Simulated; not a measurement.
# C5H9NSi: molecular dynamics, part 2 of 2

The plan is to follow the molecule's vibrations and see whether its bonds hold. The start is relaxed first. Runs: 210 steps of 0.5 fs at constant energy, with velocities drawn for 1000 K; 279 steps of 1 fs under a Nosé-Hoover thermostat at 300 K. SMILES of the start: C#CC(=C[SiH3])NC.

RKS PBE0-D4/STO-3G. The steps go on from the part before.

### Step 8. Run 2

279 steps of 1 fs under a Nosé-Hoover thermostat at 300 K, starting from the last frame of an earlier run, with new velocities.

input.yaml

```yaml
crystal:
  periodic: [false, false, false]
  atoms:
    - { symbol: C, position_ang: [-0.410242, -2.164557, -0.878768] }
    - { symbol: C, position_ang: [-0.323602, -1.073778, -0.394528] }
    - { symbol: C, position_ang: [0.071963, 0.130877, 0.296636] }
    - { symbol: C, position_ang: [1.094871, 0.977561, -0.138488] }
    - { symbol: Si, position_ang: [2.006467, 0.625392, -1.697656] }
    - { symbol: "N", position_ang: [-0.502574, 0.283828, 1.623394] }
    - { symbol: C, position_ang: [-1.942205, -0.058597, 1.626847] }
    - { symbol: H, position_ang: [-0.68126, -3.062985, -1.535796] }
    - { symbol: H, position_ang: [1.58637, 1.480234, 0.745202] }
    - { symbol: H, position_ang: [2.924427, 1.711255, -1.886496] }
    - { symbol: H, position_ang: [1.156092, 0.343055, -2.798112] }
    - { symbol: H, position_ang: [2.755165, -0.587749, -1.403266] }
    - { symbol: H, position_ang: [-0.435375, 1.27301, 1.940052] }
    - { symbol: H, position_ang: [-2.074409, -1.138706, 1.764263] }
    - { symbol: H, position_ang: [-2.473776, 0.456484, 2.449574] }
    - { symbol: H, position_ang: [-2.431884, 0.262516, 0.666111] }
basis:
  gaussian: { orbitals: STO-3G }
hamiltonian:
  xc: pbe0
  dispersion: d4
md:
  timestep: 1.0
  n_steps: 279
  ensemble: nvt_nose_hoover
  temperature: 300.0
  initial_velocities: maxwell_boltzmann
  seed: 463011
  nose_hoover: { tau: 20.0, chain_length: 1 }
scf:
  lower_state_search: "off"
```

Command:

```sh
dft run input.yaml --threads 1 --pin off --max-ram 2048MiB --backend cpu --events-out ev --progress --plain --runs-dir out
```

The program printed (excerpt; [...] marks lines left out):

```text
Warning: RAYON_NUM_THREADS=1 ignored (pool sized by the plan → 1); use --threads N
[...]
Functional definition: PBE0
[...]
712 factors; integrals over basis functions are off by at most 1.5e-5 eV
[...]
mean field -14509.67805699 eV, -533.2208335815 hartree, gradient 6.0e-6 eV, S^2 0.000000; 0 other end points of the search recorded, 0 dependent functions left out
[...]
reference -14509.67807967 eV, -533.2208344148 hartree; 30, 30 occupied and 18, 18 virtual orbitals, 712 factors
md step     0: t =     0.00 fs  T =   300.0 K  F+E_penalty+E_count = -14510.01953233 eV  E_kin = 0.542892 eV  conserved = -14509.47664033 eV  (14 SCF iters)
[...]
md step    17: t =    17.00 fs  T =   260.7 K  F+E_penalty+E_count = -14510.00914326 eV  E_kin = 0.471703 eV  conserved = -14509.47221281 eV  (20 SCF iters, 3 dispersion substeps)
[...]
md step    34: t =    34.00 fs  T =   352.6 K  F+E_penalty+E_count = -14510.34777327 eV  E_kin = 0.638033 eV  conserved = -14509.48287761 eV  (21 SCF iters, 3 dispersion substeps)
[...]
md step    51: t =    51.00 fs  T =   302.4 K  F+E_penalty+E_count = -14510.39578195 eV  E_kin = 0.547178 eV  conserved = -14509.48536022 eV  (21 SCF iters, 3 dispersion substeps)
[...]
md step    67: t =    67.00 fs  T =   212.9 K  F+E_penalty+E_count = -14510.28785377 eV  E_kin = 0.385225 eV  conserved = -14509.48462577 eV  (21 SCF iters, 3 dispersion substeps)
md step    68: t =    68.00 fs  T =   238.4 K  F+E_penalty+E_count = -14510.33887306 eV  E_kin = 0.431378 eV  conserved = -14509.49044627 eV  (22 SCF iters, 3 dispersion substeps)
```

### Step 9. The log goes on: dynamics from the last frame of an earlier run

Output, continued (excerpt; [...] marks lines left out):

```text
md step    69: t =    69.00 fs  T =   224.3 K  F+E_penalty+E_count = -14510.30903339 eV  E_kin = 0.405869 eV  conserved = -14509.48754731 eV  (22 SCF iters, 3 dispersion substeps)
[...]
md step    92: t =    92.00 fs  T =   249.9 K  F+E_penalty+E_count = -14510.12528495 eV  E_kin = 0.452211 eV  conserved = -14509.47596047 eV  (21 SCF iters, 3 dispersion substeps)
[...]
md step   115: t =   115.00 fs  T =   329.9 K  F+E_penalty+E_count = -14510.02532584 eV  E_kin = 0.597063 eV  conserved = -14509.47568859 eV  (20 SCF iters, 3 dispersion substeps)
[...]
md step   138: t =   138.00 fs  T =   352.2 K  F+E_penalty+E_count = -14510.13408105 eV  E_kin = 0.637413 eV  conserved = -14509.48720748 eV  (21 SCF iters, 3 dispersion substeps)
[...]
md step   160: t =   160.00 fs  T =   278.1 K  F+E_penalty+E_count = -14510.23636927 eV  E_kin = 0.503183 eV  conserved = -14509.48130457 eV  (20 SCF iters, 3 dispersion substeps)
md step   161: t =   161.00 fs  T =   294.9 K  F+E_penalty+E_count = -14510.28381740 eV  E_kin = 0.533640 eV  conserved = -14509.48742172 eV  (21 SCF iters, 3 dispersion substeps)
```

### Step 10. The log goes on: dynamics from the last frame of an earlier run

Output, continued (excerpt; [...] marks lines left out):

```text
md step   162: t =   162.00 fs  T =   281.0 K  F+E_penalty+E_count = -14510.26798168 eV  E_kin = 0.508543 eV  conserved = -14509.48583232 eV  (21 SCF iters, 3 dispersion substeps)
[...]
md step   180: t =   180.00 fs  T =   265.5 K  F+E_penalty+E_count = -14510.38346402 eV  E_kin = 0.480404 eV  conserved = -14509.48793144 eV  (21 SCF iters, 3 dispersion substeps)
[...]
md step   198: t =   198.00 fs  T =   193.3 K  F+E_penalty+E_count = -14510.21397219 eV  E_kin = 0.349769 eV  conserved = -14509.47887381 eV  (21 SCF iters, 3 dispersion substeps)
[...]
md step   216: t =   216.00 fs  T =   357.3 K  F+E_penalty+E_count = -14510.29895469 eV  E_kin = 0.646616 eV  conserved = -14509.47371640 eV  (21 SCF iters, 3 dispersion substeps)
[...]
Atom 8 at     1.208325     2.006282     0.284231 Å, force     0.073988    -0.002369     0.513374 eV/Å
Atom 9 at     2.836911     1.642612    -2.077696 Å, force     0.153111     0.051629    -0.193737 eV/Å
Atom 10 at     1.196032     0.108546    -2.820405 Å, force    -0.092758     0.040489     0.046387 eV/Å
Atom 11 at     2.817111    -0.566756    -1.192977 Å, force     0.037009     0.170976    -0.682878 eV/Å
Atom 12 at    -0.372964     1.172681     2.192646 Å, force     0.211887    -0.192111    -0.993611 eV/Å
Atom 13 at    -2.220235    -0.928904     1.093653 Å, force    -0.051850    -0.099603     0.092022 eV/Å
Atom 14 at    -2.289497    -0.218168     2.766800 Å, force    -0.204265     0.087673    -0.475122 eV/Å
Atom 15 at    -2.634348     0.813692     1.283242 Å, force     0.000501    -0.390719     0.332145 eV/Å
Dipole moment:    -0.225847     0.200437    -0.008558 e Å
Checks for a lower state left out: stability, starts, cluster_reference, orbital_swaps, neighbouring_geometries, increment
```

Run time: 14 min. Hardware: 1 thread of Arm Neoverse V2, shared host; peak memory 0.11 GiB.

### Step 11. The trajectory

One step in 11; energies are changes from step 0:

| time (fs) | T (K) | potential energy change (meV/atom) | conserved energy change (meV/atom) |
| --- | --- | --- | --- |
| 0.0 | 300 | 0.0 | 0.00 |
| 11.0 | 462 | -19.6 | -0.60 |
| 22.0 | 298 | -6.7 | -0.06 |
| 33.0 | 403 | -25.7 | -0.73 |
| 44.0 | 240 | -13.6 | -0.18 |
| 55.0 | 319 | -27.3 | -0.86 |
| 66.0 | 191 | -14.0 | -0.11 |
| 77.0 | 224 | -16.2 | -0.76 |
| 88.0 | 279 | -13.7 | -0.11 |
| 99.0 | 399 | -17.7 | -0.56 |
| 110.0 | 291 | 3.6 | 0.35 |
| 121.0 | 308 | 2.2 | -0.35 |
| 132.0 | 218 | 10.6 | 0.37 |
| 143.0 | 438 | -18.8 | -0.73 |
| 154.0 | 238 | -4.3 | 0.18 |
| 165.0 | 315 | -21.5 | -0.81 |
| 176.0 | 207 | -14.5 | -0.25 |
| 187.0 | 192 | -15.2 | -0.72 |
| 198.0 | 193 | -12.2 | -0.14 |
| 209.0 | 223 | -10.2 | -0.75 |
| 220.0 | 419 | -20.0 | -0.21 |
| 231.0 | 391 | -9.6 | -0.23 |
| 242.0 | 393 | -8.5 | -0.11 |
| 253.0 | 364 | -9.2 | -0.55 |
| 264.0 | 247 | -1.8 | 0.02 |
| 275.0 | 282 | -11.9 | -0.30 |
| 279.0 | 285 | -14.0 | -0.22 |

time (fs), T (K) and a bar:
```
      0.0        300 #############
     12.0        463 ##############################
     24.0        298 #############
     36.0        261 #########
     49.0        253 ########
     61.0        223 #####
     73.0        176 
     85.0        272 ##########
     97.0        292 ############
    109.0        346 ##################
    121.0        308 ##############
    133.0        221 #####
    146.0        420 #########################
    158.0        296 #############
    170.0        295 ############
    182.0        226 #####
    194.0        248 ########
    206.0        245 #######
    218.0        456 #############################
    230.0        359 ###################
    243.0        304 #############
    255.0        361 ###################
    267.0        326 ################
    279.0        285 ###########
```

Maxima of the velocity power spectrum (cm⁻¹, relative height; resolution about 240 cm⁻¹): 300 (74), 780 (100), 1140 (42), 1320 (63), 1520 (59), 2420 (28), 3770 (61).

### Step 12. Frames from the trajectory

Extended XYZ, with forces in eV/Å:

```xyz
16
time_fs=46.0 T=232 dE=-0.2221
C    -0.416   -2.108   -1.016   -0.799   -1.984   -1.741
C    -0.175   -1.168   -0.340    0.358    3.010    1.158
C     0.114    0.127    0.286   -2.382   -0.907    2.749
C     1.037    0.973   -0.158    1.759    1.387   -0.521
Si    2.031    0.585   -1.689    0.720    0.624   -0.063
N    -0.599    0.335    1.577    1.630   -0.394   -0.905
C    -2.003   -0.023    1.782    0.062   -0.389   -1.404
H    -0.730   -2.840   -1.738    0.145   -0.400    0.177
H     1.325    1.822    0.513   -0.554   -0.468   -0.851
H     2.749    1.705   -2.301   -0.376   -0.077    0.629
H     1.282    0.049   -2.786   -0.417   -0.279    0.083
H     3.046   -0.346   -1.288    0.174   -0.329   -0.080
H    -0.491    1.282    1.973    0.771    0.672   -0.273
H    -2.161   -0.994    1.308   -0.226   -0.531    0.178
H    -2.123   -0.082    2.865   -0.736    0.043    0.264
H    -2.697    0.681    1.272   -0.127    0.021    0.602
16
time_fs=93.0 T=224 dE=-0.0473
C    -0.464   -2.147   -0.972    0.978    4.781    3.157
C    -0.254   -1.126   -0.308   -0.848   -4.304   -3.070
C     0.051    0.118    0.277    2.140    3.209    1.896
C     1.042    0.969   -0.201   -2.430    0.246    0.264
Si    2.063    0.612   -1.699    0.531   -0.084    0.721
N    -0.518    0.325    1.626   -1.077    0.023   -0.364
C    -1.974   -0.058    1.707   -0.086    0.472    0.727
H    -0.738   -2.881   -1.645   -0.508   -1.925   -1.280
H     1.097    1.963    0.315    0.231   -0.973   -0.340
H     2.784    1.822   -2.132   -0.500   -0.694   -0.022
H     1.421   -0.179   -2.732   -0.172    0.586   -0.053
H     2.961   -0.314   -1.079    0.828   -0.176   -0.337
H    -0.444    1.315    2.007    0.460   -0.445   -0.829
H    -2.109   -0.940    1.077   -0.312   -0.103   -0.184
H    -2.202   -0.329    2.749    0.090   -0.211    0.124
H    -2.715    0.748    1.463    0.675   -0.402   -0.411
16
time_fs=140.0 T=327 dE=-0.0714
C    -0.567   -2.213   -0.757   -1.902   -4.838   -2.439
C    -0.270   -1.111   -0.463    1.089    3.838    1.508
C     0.093    0.145    0.210   -1.422   -1.720    2.128
C     1.081    0.956   -0.126    1.606    2.374   -1.606
Si    2.055    0.680   -1.673    0.843   -0.209   -0.673
N    -0.499    0.220    1.565    0.687   -1.056   -1.214
C    -1.956   -0.058    1.650   -1.140    1.900    0.088
H    -0.957   -3.165   -1.215    0.830    1.473    0.956
H     1.394    1.844    0.471   -0.712   -0.870   -0.012
H     2.848    1.781   -2.233   -0.630   -0.048    0.597
H     1.298    0.147   -2.802    0.041    0.013    0.545
H     3.045   -0.258   -1.214    0.177   -0.369   -0.372
H    -0.239    1.173    1.894   -0.553    0.396    0.521
H    -2.298   -1.080    1.525    0.762   -0.868   -0.567
H    -2.309    0.195    2.658    0.196    0.348    0.266
H    -2.541    0.579    0.940    0.128   -0.365    0.273
16
time_fs=186.0 T=161 dE=-0.1835
C    -0.635   -2.184   -0.874   -1.368   -2.561   -1.923
C    -0.207   -1.255   -0.255   -0.191    0.881    0.205
C     0.150   -0.021    0.391    2.037    2.538   -1.258
C     1.067    0.878   -0.183   -0.438   -1.814    0.594
Si    2.093    0.736   -1.744   -0.749   -1.266    0.978
N    -0.541    0.334    1.620    0.024   -1.263   -0.236
C    -2.007   -0.011    1.607   -0.047    0.473   -0.119
H    -1.102   -3.005   -1.498    1.066    1.422    1.282
H     1.474    1.706    0.418   -1.049    0.075    0.249
H     2.671    2.030   -1.901    0.326    0.331   -0.320
H     1.328    0.314   -2.898    0.053    0.193    0.046
H     3.089   -0.283   -1.469    0.178    0.243   -0.309
H    -0.362    1.351    1.690   -0.504    0.708    0.540
H    -2.152   -1.085    1.487    0.399   -0.450   -0.024
H    -2.458    0.258    2.570    0.052    0.276    0.126
H    -2.589    0.460    0.787    0.210    0.214    0.168
16
time_fs=232.0 T=408 dE=-0.1817
C    -0.474   -2.232   -0.899    0.207    2.970    0.969
C    -0.256   -1.113   -0.426   -0.634   -3.092   -1.301
C     0.112    0.095    0.284   -0.304    1.082    1.738
C     1.076    0.961   -0.098    1.410   -1.084   -2.140
Si    2.010    0.645   -1.676    0.583   -1.181    0.317
N    -0.522    0.290    1.600    0.952   -0.542   -0.850
C    -1.977    0.005    1.641   -0.016    0.958    0.523
H    -0.787   -3.156   -1.381    0.240    0.238    0.182
H     1.646    1.645    0.522   -1.034    0.568    0.852
H     2.764    1.752   -2.120    0.189    1.007   -0.102
H     1.208    0.208   -2.784   -0.251   -0.125    0.000
H     3.050   -0.348   -1.399   -0.475    0.079   -0.151
H    -0.291    1.278    1.870   -0.419   -0.099    0.159
H    -2.112   -1.068    1.408   -0.335    0.392    0.055
H    -2.292    0.265    2.667   -0.168   -0.599    0.030
H    -2.572    0.681    0.988    0.056   -0.572   -0.281
16
time_fs=279.0 T=285 dE=-0.2248
C    -0.334   -2.070   -0.997   -0.128    0.098    0.133
C    -0.206   -1.075   -0.372    0.424    1.956    1.141
C     0.077    0.165    0.304    1.161    2.361    2.137
C     1.071    1.019   -0.151   -1.851   -1.386   -1.070
Si    2.005    0.533   -1.704    0.247   -0.158    1.456
N    -0.546    0.276    1.654   -0.688   -0.662   -0.893
C    -2.038   -0.032    1.701    1.157    0.702    0.057
H    -0.532   -2.920   -1.525   -0.451   -2.578   -1.599
H     1.208    2.006    0.284    0.074   -0.002    0.513
H     2.837    1.643   -2.078    0.153    0.052   -0.194
H     1.196    0.108   -2.820   -0.093    0.041    0.046
H     2.817   -0.567   -1.193    0.037    0.171   -0.683
H    -0.373    1.173    2.193    0.212   -0.192   -0.994
H    -2.220   -0.929    1.094   -0.052   -0.100    0.092
H    -2.289   -0.218    2.767   -0.204    0.088   -0.475
H    -2.634    0.814    1.283    0.001   -0.391    0.332
```

Reading of run 2. Against a set 300 K the second half averages 302 K with a spread of 74 K. The conserved energy strays from its start by at most 0.97 meV/atom, 2.8 % of the mean kinetic energy, fair for a step of 1 fs. The bonds all hold.

### Step 13. Summary of results

The summary covers parts 1 to 2.

```
                                     quantity                                    value
                      relaxation of the start                 10 moves, 0.603 eV lower
                                run 1: length                      210 steps of 0.5 fs
      run 1: temperature, first and last step                           1000 and 587 K
              run 1: temperature, second half            mean 474 K, from 319 to 672 K
         run 1: potential energy, second half  +60 meV/atom from this run's first step
    run 1: largest change of the total energy                            0.73 meV/atom
                run 1: bonds formed or broken                                        0
                                run 2: length                        279 steps of 1 fs
      run 2: temperature, first and last step                            300 and 285 K
              run 2: temperature, second half            mean 302 K, from 148 to 490 K
         run 2: potential energy, second half  -13 meV/atom from this run's first step
run 2: largest change of the conserved energy                            0.97 meV/atom
                run 2: bonds formed or broken                                        0
```

In words: Mean temperatures of the second halves: 474 K, 302 K. No bond formed or broke in any run. A run of 279 fs with 16 atoms shows the motion but fixes no equilibrium value. The nuclei move classically, without zero-point motion, which matters most for hydrogen. The basis is very small, so the numbers are rough.
